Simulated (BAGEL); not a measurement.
**A workflow on C2H5ClSi (SMILES ClC1C[SiH2]1)**

Aim: the energy (HF/def2-SV(P)), then the energy (NEVPT2(2,2)/def2-SV(P)), then the energy (CASPT2(2,2)/def2-SV(P)) of C2H5ClSi. 

The results are computed with BAGEL 1.2.2.

1 further run of the same task is left out (set aside as unsound or not needed).

## Step 1: The structure to begin with

C2H5ClSi: 9 atoms, total charge 0, spin state singlet. As SMILES, `ClC1C[SiH2]1`. One bond was lengthened or shortened from a relaxed shape.

Bond lengths: Cl1–C2 1.496 Å, C2–C3 1.532 Å, C2–Si4 1.855 Å, C3–Si4 1.853 Å, C2–H5 1.084 Å, C3–H6 1.086 Å, C3–H7 1.085 Å, Si4–H8 1.475 Å, Si4–H9 1.478 Å. Some angles: Cl1–C2–C3 117.2°, Cl1–C2–Si4 122.4°, C3–C2–Si4 65.5°, C2–C3–Si4 65.7°, C2–Si4–C3 48.8°, Cl1–C2–H5 110.3°, C3–C2–H5 115.4°, Si4–C2–H5 119.3°, C2–C3–H6 115.0°, C2–C3–H7 116.2°.

## Step 2: The energy at HF/def2-SV(P) (density fitting with svp-jkfit) (run 1)

input.json reads:

```json
{ "bagel": [

{
  "title": "molecule",
  "basis": "def2-sv_p_.json",
  "df_basis": "svp-jkfit",
  "angstrom": "false",
  "geometry": [
    { "atom": "Cl", "xyz": [    -1.10560128,    -0.56329334,    -3.81655702 ] },
    { "atom": "C", "xyz": [    -0.83639278,     0.70581271,    -1.30372205 ] },
    { "atom": "C", "xyz": [     1.75820119,     0.57655544,    -0.02702308 ] },
    { "atom": "Si", "xyz": [    -0.78896066,    -1.08678149,     1.70812344 ] },
    { "atom": "H", "xyz": [    -1.69999762,     2.56360246,    -1.35020932 ] },
    { "atom": "H", "xyz": [     3.13562256,    -0.60905873,    -0.97925608 ] },
    { "atom": "H", "xyz": [     2.54300445,     2.36007896,     0.61246024 ] },
    { "atom": "H", "xyz": [    -0.85566799,    -3.87034808,     1.58491330 ] },
    { "atom": "H", "xyz": [    -1.93489058,     0.06009329,     3.98221986 ] }
  ]
},

{ "title": "hf" },

{ "title": "print", "file": "orbitals.molden", "orbitals": "true" }

]}
```

The basis set def2-SV(P) is read from a file made from the Basis Set Exchange's data (not shown).

Command:

```
$ BAGEL_NUM_THREADS=1 BAGEL input.json > input.out
```

Standard output:

```text
* using 1 threads per process

  ===============================================================
  ===============================================================

  *** Geometry ***

  { "atom" : "Cl", "xyz" : [     -1.105601,     -0.563293,     -3.816557 ] },
  { "atom" : "C", "xyz" : [     -0.836393,      0.705813,     -1.303722 ] },
  { "atom" : "C", "xyz" : [      1.758201,      0.576555,     -0.027023 ] },
[... 5 lines of this table left out ...]
  { "atom" : "H", "xyz" : [     -1.934891,      0.060093,      3.982220 ] },

  Number of auxiliary basis functions:      496

  Since a DF basis is specified, we compute 2- and 3-index integrals:
    o Being stored without compression. Storage requirement is 0.022 GB

  Number of basis functions:       74
  Number of electrons      :       48

    * METHOD: MOLECULE                             0.23

  *** RHF ***

  === Nuclear Repulsion ===
   213.1812678975

      * DIIS with orbital gradients will be used.

  === RHF iteration (def2-sv_p_.json) ===
      0       -826.53435915          0.01439180           0.06
      1       -826.62903557          0.00777160           0.06
      2       -826.65421411          0.00165474           0.06
[... 10 lines of this table left out ...]
     13       -826.65594442          0.00000001           0.06
    * SCF iteration converged.

    * Permanent dipole moment:
           (   -0.014363,    -0.115005,    -0.562826) a.u.

    * METHOD: HF                                   0.99

    * METHOD: PRINT                                0.01

  ===============================================================
```

Run time: 1.4 s. Hardware: 1 thread of Arm Neoverse V1, shared host; peak memory 0.11 GiB.

## Step 3: A single-point energy at NEVPT2(2,2)/def2-SV(P) (density fitting with svp-jkfit) (run 2)

job.json reads:

```json
{ "bagel": [

{
  "title": "molecule",
  "basis": "def2-sv_p_.json",
  "df_basis": "svp-jkfit",
  "geometry": [
    { "atom": "Cl", "xyz": [ -1.10560128, -0.56329334, -3.81655702 ] },
    { "atom": "C", "xyz": [ -0.83639278,  0.70581271, -1.30372205 ] },
    { "atom": "C", "xyz": [  1.75820119,  0.57655544, -0.02702308 ] },
    { "atom": "Si", "xyz": [ -0.78896066, -1.08678149,  1.70812344 ] },
    { "atom": "H", "xyz": [ -1.69999762,  2.56360246, -1.35020932 ] },
    { "atom": "H", "xyz": [  3.13562256, -0.60905873, -0.97925608 ] },
    { "atom": "H", "xyz": [  2.54300445,  2.36007896,  0.61246024 ] },
    { "atom": "H", "xyz": [ -0.85566799, -3.87034808,  1.58491330 ] },
    { "atom": "H", "xyz": [ -1.93489058,  0.06009329,  3.98221986 ] }
  ]
},
{
  "title": "hf"
},
{
  "title": "nevpt2",
  "nstate": 1,
  "nact": 2,
  "nclosed": 23,
  "active": [13, 34],
  "maxiter": 200,
  "natocc": true,
  "ncore": 12
},
{
  "title": "print",
  "file": "orbitals.molden",
  "orbitals": true
}

]}
```

The basis set def2-SV(P) is read from a file made from the Basis Set Exchange's data (not shown).

Command:

```
$ BAGEL_NUM_THREADS=1 BAGEL job.json > job.out
```

Standard output:

```text
* using 1 threads per process

  ===============================================================
  ===============================================================

  *** Geometry ***

  { "atom" : "Cl", "xyz" : [     -1.105601,     -0.563293,     -3.816557 ] },
  { "atom" : "C", "xyz" : [     -0.836393,      0.705813,     -1.303722 ] },
  { "atom" : "C", "xyz" : [      1.758201,      0.576555,     -0.027023 ] },
[... 5 lines of this table left out ...]
  { "atom" : "H", "xyz" : [     -1.934891,      0.060093,      3.982220 ] },

[... 23 lines left out ...]
    * SCF iteration converged.
[... 1 line left out ...]
    * Permanent dipole moment:
[... 28 lines left out ...]
    * Second-order optimization converged. *
[... 9 lines left out ...]
     * ci vector, state   0, <S^2> = 0.0000
       2.     0.9973656458
       .2    -0.0725380487

  === DF-NEVPT2 calculation ===

    * 3-index integral transformation done
    * assembly done

      NEVPT2 correlation energy:   -0.4618923201      0.11

          (+0)     -0.3653758414
          (+0)'    -0.0330208481
          (+1)     -0.0114233797
          (+1)'     0.0000000000
          (+2)     -0.0010363335
          (-1)     -0.0446389463
          (-1)'     0.0000000000
          (-2)     -0.0063969710

      NEVPT2 total energy:       -827.1283771614

    * METHOD: NEVPT2                               4.60

    * METHOD: PRINT                                0.01

  ===============================================================
```

It took 6 s on 1 thread of Arm Neoverse V1, shared host; peak memory 0.14 GiB.

## Step 4: A single-point energy at CASPT2(2,2)/def2-SV(P) (density fitting with svp-jkfit) (run 3)

job.json reads:

```json
{ "bagel" : [

{
  "title" : "molecule",
  "basis" : "def2-sv_p_.json",
  "df_basis" : "svp-jkfit",
  "geometry" : [
    { "atom" : "Cl", "xyz" : [    -1.10560128,    -0.56329334,    -3.81655702 ] },
    { "atom" : "C", "xyz" : [    -0.83639278,     0.70581271,    -1.30372205 ] },
    { "atom" : "C", "xyz" : [     1.75820119,     0.57655544,    -0.02702308 ] },
    { "atom" : "Si", "xyz" : [    -0.78896066,    -1.08678149,     1.70812344 ] },
    { "atom" : "H", "xyz" : [    -1.69999762,     2.56360246,    -1.35020932 ] },
    { "atom" : "H", "xyz" : [     3.13562256,    -0.60905873,    -0.97925608 ] },
    { "atom" : "H", "xyz" : [     2.54300445,     2.36007896,     0.61246024 ] },
    { "atom" : "H", "xyz" : [    -0.85566799,    -3.87034808,     1.58491330 ] },
    { "atom" : "H", "xyz" : [    -1.93489058,     0.06009329,     3.98221986 ] }
  ]
},

{
  "title" : "hf"
},

{
  "title" : "casscf",
  "nstate" : 1,
  "nact" : 2,
  "nclosed" : 23,
  "active" : [13, 34],
  "maxiter" : 200,
  "natocc" : true
},

{
  "title" : "print",
  "file" : "orbitals.molden",
  "orbitals" : true
},

{
  "title" : "smith",
  "method" : "caspt2",
  "ms" : true,
  "xms" : true,
  "sssr" : true,
  "shift" : 0.2,
  "shift_imag" : true,
  "ncore" : 12
}

]}
```

The basis set def2-SV(P) is read from a file made from the Basis Set Exchange's data (not shown).

Command:

```
$ BAGEL_NUM_THREADS=1 BAGEL job.json > job.out
```

Standard output:

```text
* using 1 threads per process

  ===============================================================
  ===============================================================

  *** Geometry ***

  { "atom" : "Cl", "xyz" : [     -1.105601,     -0.563293,     -3.816557 ] },
  { "atom" : "C", "xyz" : [     -0.836393,      0.705813,     -1.303722 ] },
  { "atom" : "C", "xyz" : [      1.758201,      0.576555,     -0.027023 ] },
[... 5 lines of this table left out ...]
  { "atom" : "H", "xyz" : [     -1.934891,      0.060093,      3.982220 ] },

[... 25 lines left out ...]
    * Permanent dipole moment:
[... 37 lines left out ...]
     * ci vector, state   0, <S^2> = 0.0000
[... 21 lines left out ...]
       #      aibj      arbs      arbi      airj      risj      airs      arst      rist         Etot      error   time
[... 10 lines left out ...]
      ------------------------------------------------------------------------------------------------------------------

    * CASPT2 energy : state  0     -827.1329319026
        w/o shift correction       -827.1300362389
        reference weight              0.8518982033

    * METHOD: SMITH                                0.53

  ===============================================================
```

Wall time 6.3 s (1 thread of Arm Neoverse V1, shared host); peak memory 0.15 GiB.

## Step 5: Outcome

| quantity | value |
| --- | --- |
| run 1, HF/def2-SV(P): total energy | -826.65594 Eh |
| run 1, HF/def2-SV(P): dipole moment | 1.46 D |
| run 1, HF/def2-SV(P): HOMO energy | -8.99 eV |
| run 1, HF/def2-SV(P): LUMO energy | 3.72 eV |
| run 1, HF/def2-SV(P): HOMO–LUMO gap | 12.71 eV |
| run 2, NEVPT2(2,2)/def2-SV(P): total energy | -827.12838 Eh |
| run 3, CASPT2(2,2)/def2-SV(P): total energy | -827.13293 Eh |
